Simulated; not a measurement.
# GaH4NO: molecular dynamics

Purpose: to follow the molecule's vibrations and see whether its bonds hold. The start is relaxed first. Runs: 150 steps of 0.5 fs under a Nosé-Hoover thermostat at 300 K; 150 steps of 1 fs at constant energy (fourth-order Milne integrator), with velocities drawn for 500 K.

Method: RKS PBE0-D4/def2-mTZVP.

### 1 The structure to begin with

Bond lengths: Ga1–N2 1.930 Å, N2–H3 1.060 Å, N2–H4 1.060 Å, Ga1–O5 1.790 Å, O5–H6 1.010 Å, Ga1–H7 1.570 Å. Angles: Ga1–N2–H3 120.0°, Ga1–N2–H4 120.0°, H3–N2–H4 120.0°, N2–Ga1–O5 120.0°, N2–Ga1–H7 120.0°, O5–Ga1–H7 120.0°, Ga1–O5–H6 109.5°.

As a file:

```xyz
7

Ga    0.0000    0.0000    0.0000
N     0.0000    0.0000    1.9300
H    -0.8770   -0.2713    2.4600
H     0.8770    0.2713    2.4600
O     1.5501    0.0000   -0.8950
H     1.8500   -0.9519   -1.0499
H    -1.3596    0.0000   -0.7850
```

### 2 Relaxing the start

input.yaml

```yaml
crystal:
  periodic: [false, false, false]
  atoms:
    - { symbol: Ga, position_ang: [0.0, 0.0, 0.0] }
    - { symbol: "N", position_ang: [0.0, 0.0, 1.93] }
    - { symbol: H, position_ang: [-0.877, -0.2713, 2.46] }
    - { symbol: H, position_ang: [0.877, 0.2713, 2.46] }
    - { symbol: O, position_ang: [1.5501, 0.0, -0.895] }
    - { symbol: H, position_ang: [1.85, -0.9519, -1.0499] }
    - { symbol: H, position_ang: [-1.3596, 0.0, -0.785] }
basis:
  gaussian: { orbitals: def2-mTZVP }
hamiltonian:
  xc: pbe0
  dispersion: d4
relax:
  f_tol: 0.02
  max_steps: 40
```

Started as:

```bash
$ dft run input.yaml --threads 1 --pin off --max-ram 2048MiB --backend cpu --events-out ev --progress --plain --runs-dir out
```

Output, cut to the lines that bear on the results:

```text
Warning: RAYON_NUM_THREADS=1 ignored (pool sized by the plan → 1); use --threads N
[...]
Functional definition: PBE0
[...]
902 factors; integrals over basis functions are off by at most 5.1e-4 eV
[...]
mean field -55971.14171857 eV, -2056.9015195551 hartree, gradient 8.4e-6 eV, S^2 0.000000; 0 other end points of the search recorded, 0 dependent functions left out
[...]
reference -55971.14174629 eV, -2056.9015205738 hartree; 25, 25 occupied and 66, 66 virtual orbitals, 902 factors
relax step   1: F+E_penalty+E_count = -55971.22387355 eV  Δ(F+E_penalty+E_count) = +0.000e0 eV  max|allowed force component| = 2.014e0 eV/Å  Δτ_max = 0.0000 Å  (27 SCF iters, accepted)
[...]
relax step   3: F+E_penalty+E_count = -55971.62167786 eV  Δ(F+E_penalty+E_count) = -6.583e-2 eV  max|allowed force component| = 1.002e0 eV/Å  Δτ_max = 0.0738 Å  (30 SCF iters, accepted)
[...]
relax step   5: F+E_penalty+E_count = -55971.65977375 eV  Δ(F+E_penalty+E_count) = -1.653e-2 eV  max|allowed force component| = 2.787e-1 eV/Å  Δτ_max = 0.0740 Å  (31 SCF iters, accepted)
[...]
relax step   7: F+E_penalty+E_count = -55971.76701316 eV  Δ(F+E_penalty+E_count) = -5.579e-2 eV  max|allowed force component| = 2.390e-1 eV/Å  Δτ_max = 0.2000 Å  (34 SCF iters, accepted)
[...]
relax step   9: F+E_penalty+E_count = -55971.80355400 eV  Δ(F+E_penalty+E_count) = -1.204e-3 eV  max|allowed force component| = 4.034e-2 eV/Å  Δτ_max = 0.0224 Å  (30 SCF iters, accepted)
[...]
relax step  10: F+E_penalty+E_count = -55971.80370431 eV  Δ(F+E_penalty+E_count) = -1.503e-4 eV  max|allowed force component| = 4.825e-3 eV/Å  Δτ_max = 0.0097 Å  (24 SCF iters, accepted)
902 factors; integrals over basis functions are off by at most 7.9e-4 eV
[...]
mean field -55971.71908938 eV, -2056.9227375410 hartree, gradient 9.3e-6 eV, S^2 0.000000; 1 other end points of the search recorded, 0 dependent functions left out
[...]
reference -55971.71911655 eV, -2056.9227385395 hartree; 25, 25 occupied and 66, 66 virtual orbitals, 902 factors
Total energy: -55971.80373148 eV, -2056.9258480806 hartree
Atom 0 at     0.002280    -0.171608     0.105686 Å, force    -0.003300    -0.000933    -0.004808 eV/Å
Atom 1 at    -0.030060     0.036305     1.900820 Å, force     0.001782     0.000074     0.002664 eV/Å
Atom 2 at    -0.867234     0.146310     2.449257 Å, force    -0.000788     0.001635    -0.000161 eV/Å
Atom 3 at     0.803443     0.044843     2.467543 Å, force     0.003579    -0.001321     0.002752 eV/Å
Atom 4 at     1.669986    -0.352779    -0.525237 Å, force     0.004825     0.000991     0.002700 eV/Å
Atom 5 at     1.727287    -0.463770    -1.478577 Å, force    -0.004181     0.000523     0.001459 eV/Å
Atom 6 at    -1.265202    -0.191202    -0.799392 Å, force    -0.001916    -0.000970    -0.004607 eV/Å
Dipole moment:    -0.262535     0.015050     0.004129 e Å
```

Run time: 36 s. Hardware: 1 thread of Arm Neoverse V2, shared host; peak memory 0.17 GiB.

Step by step:

```
step  energy from step 1 (eV)  largest force component (eV/Å)
   1                   0.0000                          2.0139
   2                  -0.3320                          1.3681
   3                  -0.3978                          1.0018
   4                  -0.4194                          0.2781
   5                  -0.4359                          0.2787
   6                  -0.4874                          0.5435
   7                  -0.5431                          0.2390
   8                  -0.5785                          0.1126
   9                  -0.5797                          0.0403
  10                  -0.5798                          0.0048
```

Step 1 is the start.

After: Bond lengths: Ga1–N2 1.807 Å, N2–H3 1.007 Å, N2–H4 1.008 Å, Ga1–O5 1.792 Å, O5–H6 0.961 Å, Ga1–H7 1.558 Å. Angles: Ga1–N2–H3 124.6°, Ga1–N2–H4 123.0°, H3–N2–H4 112.4°, N2–Ga1–O5 112.2°, N2–Ga1–H7 124.3°, O5–Ga1–H7 123.5°, Ga1–O5–H6 114.6°.

### 3 Run 1

150 steps of 0.5 fs under a Nosé-Hoover thermostat at 300 K, from the relaxed start.

input.yaml

```yaml
crystal:
  periodic: [false, false, false]
  atoms:
    - { symbol: Ga, position_ang: [0.00228, -0.171608, 0.105686] }
    - { symbol: "N", position_ang: [-0.03006, 0.036305, 1.90082] }
    - { symbol: H, position_ang: [-0.867234, 0.14631, 2.449257] }
    - { symbol: H, position_ang: [0.803443, 0.044843, 2.467543] }
    - { symbol: O, position_ang: [1.669986, -0.352779, -0.525237] }
    - { symbol: H, position_ang: [1.727287, -0.46377, -1.478577] }
    - { symbol: H, position_ang: [-1.265202, -0.191202, -0.799392] }
basis:
  gaussian: { orbitals: def2-mTZVP }
hamiltonian:
  xc: pbe0
  dispersion: d4
md:
  timestep: 0.5
  n_steps: 150
  ensemble: nvt_nose_hoover
  temperature: 300.0
  initial_velocities: maxwell_boltzmann
  seed: 585074
  nose_hoover: { tau: 300.0, chain_length: 5 }
```

Started as:

```bash
$ dft run input.yaml --threads 1 --pin off --max-ram 2048MiB --backend cpu --events-out ev --progress --plain --runs-dir out
```

Output, cut to the lines that bear on the results:

```text
Warning: RAYON_NUM_THREADS=1 ignored (pool sized by the plan → 1); use --threads N
[...]
[... 1 set-up line as earlier in the session ...]
[...]
903 factors; integrals over basis functions are off by at most 5.9e-4 eV
[...]
mean field -55971.71909807 eV, -2056.9227378602 hartree, gradient 4.3e-5 eV, S^2 0.000000; 0 other end points of the search recorded, 0 dependent functions left out
[...]
reference -55971.71912526 eV, -2056.9227388595 hartree; 25, 25 occupied and 66, 66 virtual orbitals, 903 factors
md step     0: t =     0.00 fs  T =   300.0 K  F+E_penalty+E_count = -55971.80371300 eV  E_kin = 0.193890 eV  conserved = -55971.60982300 eV  (26 SCF iters)
[...]
md step    18: t =     9.00 fs  T =   236.8 K  F+E_penalty+E_count = -55971.76269926 eV  E_kin = 0.153063 eV  conserved = -55971.60967374 eV  (31 SCF iters)
[...]
md step    36: t =    18.00 fs  T =   186.2 K  F+E_penalty+E_count = -55971.72909495 eV  E_kin = 0.120336 eV  conserved = -55971.60891583 eV  (27 SCF iters)
[...]
md step    54: t =    27.00 fs  T =   155.6 K  F+E_penalty+E_count = -55971.70829361 eV  E_kin = 0.100578 eV  conserved = -55971.60809484 eV  (31 SCF iters)
[...]
md step    72: t =    36.00 fs  T =    82.2 K  F+E_penalty+E_count = -55971.65963086 eV  E_kin = 0.053148 eV  conserved = -55971.60716203 eV  (24 SCF iters)
md step    73: t =    36.50 fs  T =    76.3 K  F+E_penalty+E_count = -55971.65596582 eV  E_kin = 0.049312 eV  conserved = -55971.60734364 eV  (24 SCF iters)
md step    74: t =    37.00 fs  T =    94.6 K  F+E_penalty+E_count = -55971.66860350 eV  E_kin = 0.061169 eV  conserved = -55971.60813557 eV  (27 SCF iters)
```

### 4 The output, continued: dynamics from the start

Output, continued, cut to the lines that bear on the results:

```text
md step    75: t =    37.50 fs  T =   119.8 K  F+E_penalty+E_count = -55971.68556486 eV  E_kin = 0.077409 eV  conserved = -55971.60887080 eV  (31 SCF iters)
[...]
md step    94: t =    47.00 fs  T =   142.7 K  F+E_penalty+E_count = -55971.69994619 eV  E_kin = 0.092233 eV  conserved = -55971.60886470 eV  (31 SCF iters)
[...]
md step   113: t =    56.50 fs  T =   109.2 K  F+E_penalty+E_count = -55971.67687495 eV  E_kin = 0.070547 eV  conserved = -55971.60797087 eV  (31 SCF iters)
[...]
md step   132: t =    66.00 fs  T =   149.2 K  F+E_penalty+E_count = -55971.70182371 eV  E_kin = 0.096400 eV  conserved = -55971.60770028 eV  (25 SCF iters)
[...]
md step   149: t =    74.50 fs  T =   142.7 K  F+E_penalty+E_count = -55971.69693703 eV  E_kin = 0.092233 eV  conserved = -55971.60764644 eV  (27 SCF iters)
[...]
md step   150: t =    75.00 fs  T =   155.7 K  F+E_penalty+E_count = -55971.70540583 eV  E_kin = 0.100632 eV  conserved = -55971.60775782 eV  (27 SCF iters)
Total energy: -55971.70543329 eV, -2056.9222356889 hartree
Atom 0 at     0.009510    -0.173123     0.116472 Å, force    -0.149330    -0.142134    -0.855174 eV/Å
Atom 1 at    -0.055334     0.046363     1.892485 Å, force    -0.006656    -0.009116    -0.357057 eV/Å
Atom 2 at    -0.912307     0.255965     2.355881 Å, force    -0.341079     0.019632     0.413285 eV/Å
Atom 3 at     0.719684    -0.096432     2.500663 Å, force     0.381568     0.045513     0.443291 eV/Å
Atom 4 at     1.671499    -0.352997    -0.558296 Å, force     0.008464    -0.123941    -1.975102 eV/Å
Atom 5 at     1.731463    -0.423760    -1.563703 Å, force    -0.248137     0.128271     2.181754 eV/Å
Atom 6 at    -1.313436    -0.231136    -0.759558 Å, force     0.355170     0.081775     0.149002 eV/Å
Dipole moment:    -0.248520     0.015463     0.021812 e Å
```

It took 8.3 min on 1 thread of Arm Neoverse V2, shared host; peak memory 0.17 GiB.

### 5 What the atoms did

One step in 11; energies are changes from step 0:

```
time (fs)  T (K)  potential energy change (meV/atom)  conserved energy change (meV/atom)
      0.0    300                                 0.0                                0.00
      5.5     94                                19.4                                0.31
     11.0    101                                18.7                                0.33
     16.5    208                                 8.6                                0.11
     22.0    127                                16.2                                0.21
     27.5    118                                17.2                                0.35
     33.0    193                                10.2                                0.18
     38.5    133                                15.7                                0.15
     44.0    149                                14.4                                0.25
     49.5    160                                13.4                                0.26
     55.0    132                                15.9                                0.09
     60.5    195                                10.0                                0.08
     66.0    149                                14.6                                0.30
     71.5    118                                17.3                                0.19
     75.0    156                                14.0                                0.30
```

time (fs), T (K) and a bar:
```
      0.0        300 ##############################
      3.5        170 #############
      6.5         93 ###
     10.0        155 ###########
     13.0        115 ######
     16.5        208 ##################
     19.5         96 ####
     23.0        103 #####
     26.0        234 ######################
     29.5        139 #########
     32.5        162 ############
     36.0         82 ##
     39.0        120 #######
     42.5        253 ########################
     45.5         98 ####
     49.0        135 #########
     52.0        168 #############
     55.5        138 #########
     58.5        169 #############
     62.0         67 
     65.0        163 ############
     68.5        215 ###################
     71.5        118 #######
     75.0        156 ###########
```

### 6 Positions and forces

Positions (Å) and forces (eV/Å):

```xyz
7
time_fs=9.5 T=203 dE=0.0639
Ga    0.011   -0.167    0.100   -0.284   -0.113    1.230
N    -0.045    0.037    1.928   -0.066   -0.038   -0.679
H    -0.897    0.091    2.460   -0.094    0.019   -0.028
H     0.762    0.053    2.527    0.181    0.014   -0.013
O     1.656   -0.362   -0.534    0.237    0.229    1.454
H     1.639   -0.452   -1.462    0.204   -0.203   -1.782
H    -1.270   -0.320   -0.746   -0.179    0.091   -0.183
7
time_fs=19.0 T=105 dE=0.1286
Ga    0.015   -0.164    0.107   -1.055   -0.424    0.143
N    -0.060    0.037    1.924   -0.025   -0.025   -0.877
H    -0.928    0.049    2.428   -0.110    0.041    0.157
H     0.747    0.069    2.516    0.196    0.030    0.200
O     1.655   -0.368   -0.556    0.037    0.400    2.656
H     1.686   -0.461   -1.468    0.145   -0.291   -2.746
H    -1.343   -0.382   -0.777    0.812    0.270    0.467
7
time_fs=28.0 T=104 dE=0.1297
Ga    0.013   -0.165    0.118    1.149   -0.270   -0.071
N    -0.072    0.036    1.894    0.066    0.086    0.450
H    -0.927    0.036    2.421   -0.215    0.036   -0.057
H     0.716    0.098    2.511    0.306    0.000    0.056
O     1.666   -0.369   -0.579   -0.345    0.453    2.970
H     1.738   -0.475   -1.488    0.057   -0.286   -2.612
H    -1.210   -0.298   -0.720   -1.017   -0.019   -0.736
7
time_fs=37.5 T=120 dE=0.1181
Ga    0.015   -0.170    0.124   -0.580   -0.100   -1.703
N    -0.077    0.041    1.891   -0.050    0.003   -0.091
H    -0.956    0.059    2.369   -0.123    0.077    0.343
H     0.729    0.117    2.475    0.199   -0.011    0.409
O     1.673   -0.362   -0.586   -0.428    0.202    1.436
H     1.668   -0.476   -1.521   -0.010   -0.124   -1.146
H    -1.327   -0.162   -0.863    0.993   -0.047    0.752
7
time_fs=47.0 T=143 dE=0.1038
Ga    0.017   -0.176    0.116    1.066    0.186    0.978
N    -0.080    0.048    1.910   -0.011   -0.053   -0.207
H    -0.932    0.131    2.427   -0.422    0.027   -0.012
H     0.695    0.099    2.538    0.536   -0.062    0.129
O     1.663   -0.353   -0.579   -0.166   -0.135   -0.499
H     1.578   -0.461   -1.542    0.249    0.060    0.500
H    -1.155   -0.065   -0.772   -1.252   -0.023   -0.889
7
time_fs=56.0 T=127 dE=0.1146
Ga    0.022   -0.179    0.111   -1.431    0.521    0.162
N    -0.080    0.054    1.935    0.049   -0.202   -1.369
H    -0.948    0.205    2.409   -0.160    0.021    0.262
H     0.725    0.027    2.527    0.212   -0.003    0.352
O     1.647   -0.347   -0.572    0.408   -0.251   -1.291
H     1.634   -0.442   -1.553    0.067    0.109    1.178
H    -1.298   -0.043   -0.875    0.854   -0.196    0.706
7
time_fs=65.5 T=151 dE=0.1002
Ga    0.017   -0.177    0.112    0.074    0.199    0.574
N    -0.071    0.053    1.917    0.113   -0.097   -0.486
H    -0.907    0.258    2.426   -0.452    0.018   -0.001
H     0.694   -0.049    2.551    0.510   -0.032    0.145
O     1.649   -0.348   -0.568    0.728   -0.237   -1.930
H     1.746   -0.427   -1.566   -0.403    0.151    2.086
H    -1.226   -0.138   -0.759   -0.569   -0.003   -0.388
7
time_fs=75.0 T=156 dE=0.0983
Ga    0.009   -0.173    0.117   -0.149   -0.142   -0.855
N    -0.055    0.046    1.893   -0.007   -0.009   -0.357
H    -0.912    0.256    2.356   -0.341    0.020    0.413
H     0.720   -0.096    2.501    0.382    0.045    0.443
O     1.671   -0.353   -0.558    0.009   -0.124   -1.975
H     1.732   -0.424   -1.564   -0.248    0.128    2.182
H    -1.313   -0.231   -0.760    0.355    0.082    0.149
```

Reading of run 1. Against a set 300 K the second half averages 147 K with a spread of 47 K; 15 meV/atom has gone into potential energy, and a thermostat that acts over some 300 fs has not made it up in 75 fs. The conserved energy strays from its start by at most 0.42 meV/atom, 3.0 % of the mean kinetic energy, fair for a step of 0.5 fs. The bonds all hold.

### 7 Run 2

150 steps of 1 fs at constant energy (fourth-order milne integrator), with velocities drawn for 500 K, from the relaxed start.

Edit input.yaml of step 3 so:

```diff
@@ -16,8 +16,7 @@
 md:
-  timestep: 0.5
+  timestep: 1.0
   n_steps: 150
-  ensemble: nvt_nose_hoover
-  temperature: 300.0
+  ensemble: nve_milne
+  temperature: 500.0
   initial_velocities: maxwell_boltzmann
-  seed: 585074
-  nose_hoover: { tau: 300.0, chain_length: 5 }
+  seed: 411495
```

Started as:

```bash
$ dft run input.yaml --threads 1 --pin off --max-ram 2048MiB --backend cpu --events-out ev --progress --plain --runs-dir out
```

Output, cut to the lines that bear on the results:

```text
Warning: RAYON_NUM_THREADS=1 ignored (pool sized by the plan → 1); use --threads N
[...]
[... 1 set-up line as earlier in the session ...]
[...]
903 factors; integrals over basis functions are off by at most 5.9e-4 eV
[...]
mean field -55971.71909807 eV, -2056.9227378602 hartree, gradient 4.3e-5 eV, S^2 0.000000; 0 other end points of the search recorded, 0 dependent functions left out
[...]
reference -55971.71912526 eV, -2056.9227388595 hartree; 25, 25 occupied and 66, 66 virtual orbitals, 903 factors
md step     0: t =     0.00 fs  T =   500.0 K  F+E_penalty+E_count = -55971.80371300 eV  E_kin = 0.323150 eV  conserved = -55971.48056300 eV  (26 SCF iters)
[...]
md step    19: t =    19.00 fs  T =   260.7 K  F+E_penalty+E_count = -55971.64557661 eV  E_kin = 0.168513 eV  conserved = -55971.47706392 eV  (32 SCF iters, 3 dispersion substeps)
[...]
md step    38: t =    38.00 fs  T =   133.1 K  F+E_penalty+E_count = -55971.56716862 eV  E_kin = 0.086035 eV  conserved = -55971.48113373 eV  (31 SCF iters, 3 dispersion substeps)
[...]
md step    57: t =    57.00 fs  T =   250.6 K  F+E_penalty+E_count = -55971.63579846 eV  E_kin = 0.161970 eV  conserved = -55971.47382821 eV  (30 SCF iters, 3 dispersion substeps)
[...]
md step    74: t =    74.00 fs  T =   369.4 K  F+E_penalty+E_count = -55971.71392694 eV  E_kin = 0.238728 eV  conserved = -55971.47519868 eV  (30 SCF iters, 3 dispersion substeps)
md step    75: t =    75.00 fs  T =   303.0 K  F+E_penalty+E_count = -55971.67400409 eV  E_kin = 0.195815 eV  conserved = -55971.47818887 eV  (30 SCF iters, 3 dispersion substeps)
```

### 8 The output, continued: dynamics from the start

Output, continued, cut to the lines that bear on the results:

```text
md step    76: t =    76.00 fs  T =   304.3 K  F+E_penalty+E_count = -55971.67826453 eV  E_kin = 0.196690 eV  conserved = -55971.48157439 eV  (31 SCF iters, 3 dispersion substeps)
[...]
md step    94: t =    94.00 fs  T =   244.9 K  F+E_penalty+E_count = -55971.64489606 eV  E_kin = 0.158268 eV  conserved = -55971.48662795 eV  (31 SCF iters, 3 dispersion substeps)
[...]
md step   112: t =   112.00 fs  T =   205.8 K  F+E_penalty+E_count = -55971.61924183 eV  E_kin = 0.133015 eV  conserved = -55971.48622703 eV  (31 SCF iters, 3 dispersion substeps)
[...]
md step   130: t =   130.00 fs  T =   211.9 K  F+E_penalty+E_count = -55971.60746979 eV  E_kin = 0.136947 eV  conserved = -55971.47052306 eV  (31 SCF iters, 3 dispersion substeps)
[...]
md step   150: t =   150.00 fs  T =   330.5 K  F+E_penalty+E_count = -55971.69925167 eV  E_kin = 0.213604 eV  conserved = -55971.48564784 eV  (27 SCF iters, 3 dispersion substeps)
Total energy: -55971.69927898 eV, -2056.9220095221 hartree
Atom 0 at     0.019046    -0.165178     0.106754 Å, force    -1.050095    -0.077261     0.380043 eV/Å
Atom 1 at    -0.086091    -0.024287     1.932986 Å, force     0.827247     0.390649     0.230313 eV/Å
Atom 2 at    -0.774276     0.551222     2.389761 Å, force    -0.570732    -0.042189    -0.195716 eV/Å
Atom 3 at     0.782911     0.205897     2.412504 Å, force     0.031128    -0.299270    -0.213155 eV/Å
Atom 4 at     1.648148    -0.342380    -0.554441 Å, force     0.528771    -0.524647    -1.420807 eV/Å
Atom 5 at     1.660595    -0.662404    -1.490638 Å, force     0.022269     0.473144     1.240313 eV/Å
Atom 6 at    -1.305429    -0.326363    -0.730091 Å, force     0.211412     0.079574    -0.020990 eV/Å
Dipole moment:    -0.148004     0.192507    -0.088447 e Å
```

Run time: 8.4 min. Hardware: 1 thread of Arm Neoverse V2, shared host; peak memory 0.17 GiB.

(Part 1 of 2 ends here.)
